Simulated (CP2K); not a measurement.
# BSi2H4Cl2F (SMILES F[SiH](Cl)B([SiH3])Cl): GFN0-xTB

Aim: the energy change on altering one bond length of BSi2H4Cl2F at GFN0-xTB, from 2 runs. Input form: an ASE script.

The calculation is run with CP2K 2026.2.

3 further runs of the same task are left out: 1 that didn't finish, 2 set aside as unsound or not needed.

## 1. The molecule

The species is BSi2H4Cl2F (10 atoms), meant as a singlet with charge 0. SMILES: `F[SiH](Cl)B([SiH3])Cl`. The shape comes from a force field and isn't a relaxed structure. This is one conformer, not always the lowest.

Bond lengths: F1–Si2 1.710 Å, Si2–Cl3 2.067 Å, Si2–B4 1.980 Å, B4–Si5 1.896 Å, B4–Cl6 1.868 Å, Si2–H7 1.451 Å, Si5–H8 1.478 Å, Si5–H9 1.454 Å, Si5–H10 1.500 Å. Some angles: F1–Si2–Cl3 108.3°, F1–Si2–B4 109.4°, Cl3–Si2–B4 107.8°, Si2–B4–Si5 120.9°, Si2–B4–Cl6 117.1°, Si5–B4–Cl6 121.8°, F1–Si2–H7 112.5°, Cl3–Si2–H7 108.3°, B4–Si2–H7 110.4°, B4–Si5–H8 109.9°.

## 2. Energy and gradient at GFN0-xTB

The input, job.py:

```python
import numpy as np
from ase import Atoms
from ase.calculators.cp2k import CP2K

atoms = Atoms(['F', 'Si', 'Cl', 'B', 'Si', 'Cl', 'H', 'H', 'H', 'H'],
              positions=[(-1.747500, -1.176900, 1.401200),
                         (-1.204000, 0.416700, 1.104400),
                         (0.091300, 0.952500, 2.623300),
                         (-0.191800, 0.460700, -0.596900),
                         (1.266000, -0.714500, -0.892500),
                         (-0.830000, 1.593800, -1.937700),
                         (-2.290100, 1.377700, 1.072000),
                         (1.833400, -0.482800, -2.236900),
                         (0.852000, -2.091500, -0.673900),
                         (2.303900, -0.386800, 0.140100)])
atoms.set_cell([20.6, 19.7, 20.9])
atoms.center()
cp2k_input = """
&FORCE_EVAL
  METHOD Quickstep
  &DFT
    &QS
      METHOD XTB
      EPS_DEFAULT 1.0E-10
      &XTB
        GFN_TYPE 0
        CHECK_ATOMIC_CHARGES F
      &END XTB
    &END QS
    &POISSON
      PERIODIC NONE
      POISSON_SOLVER ANALYTIC
    &END POISSON
    &SCF
      SCF_GUESS ATOMIC
      EPS_SCF 1.0E-07
      MAX_SCF 150
      ADDED_MOS 2
      &DIAGONALIZATION
        ALGORITHM STANDARD
      &END DIAGONALIZATION
      &MIXING
        METHOD DIRECT_P_MIXING
        ALPHA 0.4
      &END MIXING
    &END SCF
    &PRINT
      &MOMENTS
        PERIODIC F
        REFERENCE COM
        MAX_MOMENT 1
      &END MOMENTS
      &MO ON
        ENERGIES T
        OCCUPATION_NUMBERS T
        NDIGITS 6
        &EACH
          QS_SCF 0
        &END EACH
        ADD_LAST NUMERIC
      &END MO
      &HIRSHFELD OFF
      &END HIRSHFELD
    &END PRINT
  &END DFT
  &SUBSYS
  &END SUBSYS
&END FORCE_EVAL
"""
cp2k = CP2K(command="cp2k.psmp -s", label="job", inp=cp2k_input, basis_set=None, basis_set_file=None, potential_file=None, pseudo_potential=None, xc=None, cutoff=None, max_scf=None, charge=None, uks=False,
            force_eval_method=None, print_level="LOW", poisson_solver=None, stress_tensor=False)
atoms.calc = cp2k
e = atoms.get_potential_energy()
f = atoms.get_forces()
print(f"energy = {e:.6f} eV")
print("forces (eV/angstrom):")
for s, v in zip(atoms.get_chemical_symbols(), f):
    print(f"{s:2s} {v[0]:10.5f} {v[1]:10.5f} {v[2]:10.5f}")
```

Run with:

```bash
$ OMP_NUM_THREADS=1 python job.py
```

The program printed:

```text
energy = -533.814707 eV
forces (eV/angstrom):
F     0.23661    1.10703   -0.07355
Si    0.16282   -0.30303    0.02107
Cl   -0.39831   -0.19149   -0.22271
B    -1.46624    1.20385   -0.73973
Si    0.88565    0.04216    0.02017
Cl    0.58730   -0.86303    1.02136
H     0.06510   -0.45165    0.23250
H     0.01729   -0.29869    0.38228
H     0.17925    0.01732   -0.13262
H    -0.26948   -0.26246   -0.50878
```

job.out:

```text
CP2K| version string:                                       CP2K version 2026.2
 CP2K| Input file name                                                   job.inp

[... 16 lines left out ...]
 *** WARNING in qs_kind_types.F:2330 :: Information provided in the input ***
[... 8 lines left out ...]
 *** WARNING in qs_kind_types.F:2330 :: Information provided in the input ***
[... 44 lines left out ...]
  Repulsive potential energy:                                   0.09472199582356
[... 2 lines left out ...]
  Dispersion energy:                                           -0.00406309691586
[... 4 lines left out ...]
 TB_DIPOLE| Ref. Point [Bohr]      18.78176096      19.82313797      19.95460133
[... 2 lines left out ...]
 TB_DIPOLE| Derivative [a.u.]       0.00000000       0.00000000       0.00000000
[... 42 lines left out ...]
 -------------------------------------------------------------------------------
```

It took 1.6 s on 1 thread of Intel Xeon 6975P-C (Granite Rapids), shared host; peak memory 0.19 GiB.

## 3. The distorted shape, same level

job.py, as its differences from that of step 2:

```diff
@@ -5,5 +5,5 @@
 atoms = Atoms(['F', 'Si', 'Cl', 'B', 'Si', 'Cl', 'H', 'H', 'H', 'H'],
-              positions=[(-1.747500, -1.176900, 1.401200),
-                         (-1.204000, 0.416700, 1.104400),
-                         (0.091300, 0.952500, 2.623300),
+              positions=[(-2.354818, -1.203300, 2.421976),
+                         (-1.811318, 0.390300, 2.125176),
+                         (-0.516018, 0.926100, 3.644076),
                          (-0.191800, 0.460700, -0.596900),
@@ -11,3 +11,3 @@
                          (-0.830000, 1.593800, -1.937700),
-                         (-2.290100, 1.377700, 1.072000),
+                         (-2.897418, 1.351300, 2.092776),
                          (1.833400, -0.482800, -2.236900),
@@ -15,5 +15,5 @@
                          (2.303900, -0.386800, 0.140100)])
-atoms.set_cell([20.6, 19.7, 20.9])
+atoms.set_cell([21.2, 19.7, 21.9])
 atoms.center()
-cp2k_input = """
+template = """
 &FORCE_EVAL
@@ -21,2 +21,4 @@
   &DFT
+    CHARGE 0
+    MULTIPLICITY 1
     &QS
@@ -29,2 +31,3 @@
     &END QS
+    # no periodic images
     &POISSON
@@ -33,2 +36,3 @@
     &END POISSON
+    # self-consistent field
     &SCF
@@ -46,2 +50,3 @@
     &END SCF
+    # extra output
     &PRINT
@@ -65,2 +70,3 @@
   &END DFT
+  # structure
   &SUBSYS
@@ -69,3 +75,3 @@
 """
-cp2k = CP2K(command="cp2k.psmp -s", label="job", inp=cp2k_input, basis_set=None, basis_set_file=None, potential_file=None, pseudo_potential=None, xc=None, cutoff=None, max_scf=None, charge=None, uks=False,
+cp2k = CP2K(command="cp2k.psmp -s", label="qs", inp=template, basis_set=None, basis_set_file=None, potential_file=None, pseudo_potential=None, xc=None, cutoff=None, max_scf=None, charge=None, uks=False,
             force_eval_method=None, print_level="LOW", poisson_solver=None, stress_tensor=False)
```

Run with:

```bash
$ OMP_NUM_THREADS=1 python job.py
```

The program printed:

```text
energy = -532.336315 eV
forces (eV/angstrom):
F     0.26045    1.18315   -0.10285
Si    0.65086   -0.34849   -0.63240
Cl   -0.48806   -0.25192   -0.43515
B    -1.84606    1.53838   -0.49736
Si    0.83510   -0.06855    0.27818
Cl    0.57776   -1.10980    1.49874
H     0.28068   -0.55332    0.08967
H    -0.06253   -0.22265    0.37266
H     0.08372    0.01069   -0.12393
H    -0.29192   -0.17749   -0.44757
```

qs.out:

```text
CP2K| version string:                                       CP2K version 2026.2
 CP2K| Input file name                                                    qs.inp

[... 16 lines left out ...]
 *** WARNING in qs_kind_types.F:2330 :: Information provided in the input ***
[... 8 lines left out ...]
 *** WARNING in qs_kind_types.F:2330 :: Information provided in the input ***
[... 44 lines left out ...]
  Repulsive potential energy:                                   0.08243860430675
[... 2 lines left out ...]
  Dispersion energy:                                           -0.00380985682090
[... 4 lines left out ...]
 TB_DIPOLE| Ref. Point [Bohr]      19.32667122      19.79723692      20.93645459
[... 2 lines left out ...]
 TB_DIPOLE| Derivative [a.u.]       0.00000000       0.00000000       0.00000000
[... 42 lines left out ...]
 -------------------------------------------------------------------------------
```

Run time: 1.8 s. Hardware: 1 thread of Intel Xeon 6975P-C (Granite Rapids), shared host; peak memory 0.18 GiB.

## 4. Summary of results

Level: GFN0-xTB.

```
                                                          quantity          value
                                         first shape: total energy   -19.61733 Eh
            first shape: dipole moment (from atomic charges alone)         0.93 D
                                          first shape: HOMO energy       -9.98 eV
                                          first shape: LUMO energy       -8.02 eV
                                        first shape: HOMO–LUMO gap        1.96 eV
                                    first shape: dispersion energy  -10.67 kJ/mol
                                     distorted shape: total energy   -19.56300 Eh
        distorted shape: dipole moment (from atomic charges alone)         3.05 D
                                      distorted shape: HOMO energy       -9.13 eV
                                      distorted shape: LUMO energy       -8.11 eV
                                    distorted shape: HOMO–LUMO gap        1.02 eV
                                distorted shape: dispersion energy  -10.00 kJ/mol
energy change with the Si2–B4 bond stretched from 1.980 to 3.168 Å       1.478 eV
```

What this shows: With the Si2–B4 bond stretched from 1.980 to 3.168 Å the energy rises by 1.48 eV (143 kJ/mol). The first shape isn't relaxed at this level, so the change isn't measured from a minimum. The dipole (first shape) comes from point charges on the atoms alone, without atomic dipoles, so it is partial. The dipole (distorted shape) comes from point charges on the atoms alone, without atomic dipoles, so it is partial.
